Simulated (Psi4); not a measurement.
**B3LYP/def2-QZVPPD (density fitting, core potential, sweep point 7) run of SnH4S (Sn(SH)H3)**

What is the vertical singlet–triplet gap of SnH4S (Sn(SH)H3) at B3LYP/def2-QZVPPD (density fitting, core potential, sweep point 7)? The job is set up through a Python script.

The results are computed with Psi4 1.11.

## (1) Starting point

The species is SnH4S (6 atoms), meant as a singlet with charge 0. SMILES: `[H][Sn]([H])([H])[SH]`. Geometry: a GFN2-xTB relaxation, a rough one for these elements and not checked as a minimum.

Bond lengths: Sn1–S2 2.389 Å, S2–H3 1.324 Å, Sn1–H4 1.663 Å, Sn1–H5 1.673 Å, Sn1–H6 1.676 Å. Angles: Sn1–S2–H3 95.6°, S2–Sn1–H4 106.7°, S2–Sn1–H5 110.6°, S2–Sn1–H6 110.3°, H4–Sn1–H5 110.1°, H4–Sn1–H6 110.0°, H5–Sn1–H6 109.1°.

## (2) A single-point energy at B3LYP/def2-QZVPPD (density fitting, core potential, sweep point 7)

h4ssn.py reads:

```python
import psi4

psi4.set_memory(1600000000)
psi4.set_num_threads(1)
psi4.core.set_output_file('h4ssn.out', False)

m = psi4.geometry("""
Sn     0.200320    -0.012540    -0.547580
S      0.253630     0.008640     1.840730
H     -1.059420     0.065470     1.998090
H      1.781600    -0.013620    -1.062170
H     -0.593590     1.340570    -1.129870
H     -0.582540    -1.388520    -1.099190
units angstrom
symmetry c1
""")

psi4.set_options({
    'basis': 'def2-QZVPPD',
    'puream': True,
    'scf_type': 'df',
    'dft_radial_points': 99,
    'dft_spherical_points': 590,
})

result, w = psi4.energy("b3lyp", return_wfn=True)
print('E =', round(result, 9))
```

Command:

```
$ python h4ssn.py
```

h4ssn.out:

```text
[...]
    !!!  WARNING: ECP capability is in beta. Please check occupations closely.  !!!
[...]
  Running in c1 symmetry.
[...]
  Nuclear repulsion =  117.999332221613912
[...]
  Multiplicity = 1
[...]
  Nalpha       = 21
  Nbeta        = 21
[...]
    Number of basis functions: 299
[...]
   @DF-RKS iter   1:  -614.65756680078277   -8.56361e-01   2.99998e-03 DIIS/ADIIS
[...]
   @DF-RKS iter   8:  -615.02117395947903   -7.19135e-08   5.11694e-07 DIIS
[...]
    Orbital Energies [Eh]
    ---------------------
    Doubly Occupied:
       1A    -88.848964     2A     -7.931434     3A     -5.893757
       4A     -5.891505     5A     -5.886582     6A     -5.109804
       7A     -3.451923     8A     -3.449701     9A     -3.449274
      10A     -1.037645    11A     -1.036497    12A     -1.036000
      13A     -1.030993    14A     -1.030882    15A     -0.724213
      16A     -0.529060    17A     -0.410349    18A     -0.346085
      19A     -0.341697    20A     -0.316158    21A     -0.260617
[...]
  @DF-RKS Final Energy:  -615.02117395947903
   => Energetics <=
    Nuclear Repulsion Energy =            117.9993322216139120
    One-Electron Energy =               -1164.0633415524800967
    Two-Electron Energy =                 467.6760121907921643
    DFT Exchange-Correlation Energy =     -36.6331768194051506
    Empirical Dispersion Energy =           0.0000000000000000
    VV10 Nonlocal Energy =                  0.0000000000000000
    Total Energy =                       -615.0211739594792562
[...]
 Multipole Moments:
 ------------------------------------------------------------------------------------
     Multipole            Electronic (a.u.)      Nuclear  (a.u.)        Total (a.u.)
 ------------------------------------------------------------------------------------
 L = 1.  Multiply by 2.5417464519 to convert [e a0] to [Debye]
 Dipole X            :          0.7328163           -0.9838594           -0.2510431
 Dipole Y            :         -0.3587714            0.3700794            0.0113080
 Dipole Z            :        -35.0377365           34.5741489           -0.4635876
 Magnitude           :                                                    0.5273177
[...]
```

On the terminal:

```text
E = -615.021173959
```

It took 85 s on 1 thread of Intel Xeon Platinum 8259CL at 2.50GHz (Skylake/Cascade Lake), shared host; peak memory 1.3 GiB.

## (3) The triplet, same level

run.py reads:

```python
import psi4

psi4.set_memory('1600 MB')
psi4.set_num_threads(1)
psi4.core.set_output_file('output.dat', False)

m = psi4.geometry("""
0 3
Sn     0.200320    -0.012540    -0.547580
S      0.253630     0.008640     1.840730
H     -1.059420     0.065470     1.998090
H      1.781600    -0.013620    -1.062170
H     -0.593590     1.340570    -1.129870
H     -0.582540    -1.388520    -1.099190
symmetry c1
""")

options = {'basis': 'def2-QZVPPD', 'reference': 'uks', 'puream': True, 'scf_type': 'df', 'dft_radial_points': 99, 'dft_spherical_points': 590, 'maxiter': 150}
psi4.set_options(options)

E = psi4.energy('b3lyp')
print('E =', round(E, 9))
```

Command:

```
$ python run.py
```

output.dat:

```text
[...]
    !!!  WARNING: ECP capability is in beta. Please check occupations closely.  !!!
[...]
  Running in c1 symmetry.
[...]
  Nuclear repulsion =  117.999332221613912
[...]
  Multiplicity = 3
[...]
  Nalpha       = 22
  Nbeta        = 20
[...]
    Number of basis functions: 299
[...]
   @DF-UKS iter   1:  -614.38030955432146   -5.79104e-01   3.20325e-03 DIIS/ADIIS
[...]
   @DF-UKS iter  13:  -614.84106668981110   -4.94913e-07   5.67366e-07 DIIS
[...]
   @S^2 Observed:                2.005841264E+00
[...]
    Orbital Energies [Eh]
    ---------------------
    Alpha Occupied:
       1A    -88.936926     2A     -8.018957     3A     -5.986448
       4A     -5.977466     5A     -5.974076     6A     -5.092952
       7A     -3.435674     8A     -3.432688     9A     -3.431254
      10A     -1.023209    11A     -1.021449    12A     -1.019543
      13A     -1.014671    14A     -1.014273    15A     -0.809382
      16A     -0.538397    17A     -0.470588    18A     -0.386394
      19A     -0.371026    20A     -0.336442    21A     -0.334891
      22A     -0.100198
    Alpha Virtual:
      23A     -0.043487    24A     -0.005538    25A      0.003950
[...]
  @DF-UKS Final Energy:  -614.84106668981110
   => Energetics <=
    Nuclear Repulsion Energy =            117.9993322216139120
    One-Electron Energy =               -1162.9655321138909585
    Two-Electron Energy =                 466.7169241383985536
    DFT Exchange-Correlation Energy =     -36.5917909359325861
    Empirical Dispersion Energy =           0.0000000000000000
    VV10 Nonlocal Energy =                  0.0000000000000000
    Total Energy =                       -614.8410666898111003
[...]
 Multipole Moments:
 ------------------------------------------------------------------------------------
     Multipole            Electronic (a.u.)      Nuclear  (a.u.)        Total (a.u.)
 ------------------------------------------------------------------------------------
 L = 1.  Multiply by 2.5417464519 to convert [e a0] to [Debye]
 Dipole X            :          0.8334741           -0.9838594           -0.1503853
 Dipole Y            :         -0.3616287            0.3700794            0.0084507
 Dipole Z            :        -33.9849949           34.5741489            0.5891540
 Magnitude           :                                                    0.6081032
[...]
```

Standard output:

```text
E = -614.84106669
```

Run time: 3.7 min. Hardware: 1 thread of Intel Xeon Platinum 8259CL at 2.50GHz (Skylake/Cascade Lake), shared host; peak memory 1.3 GiB.

## (4) What came out

At B3LYP/def2-QZVPPD (density fitting, core potential, sweep point 7):

| quantity | value |
| --- | --- |
| singlet: total energy | -615.02117 Eh |
| singlet: dipole moment | 1.34 D |
| singlet: HOMO energy | -7.09 eV |
| singlet: LUMO energy | -0.99 eV |
| singlet: HOMO–LUMO gap | 6.10 eV |
| triplet: total energy | -614.84107 Eh |
| triplet: dipole moment | 1.55 D |
| triplet: HOMO energy (highest over α and β) | -2.73 eV |
| triplet: ⟨S²⟩ | 2.006 |
| vertical energy of the triplet above the singlet | 4.901 eV |

In words: At this shape the triplet lies 4.90 eV (113 kcal/mol) above the singlet.
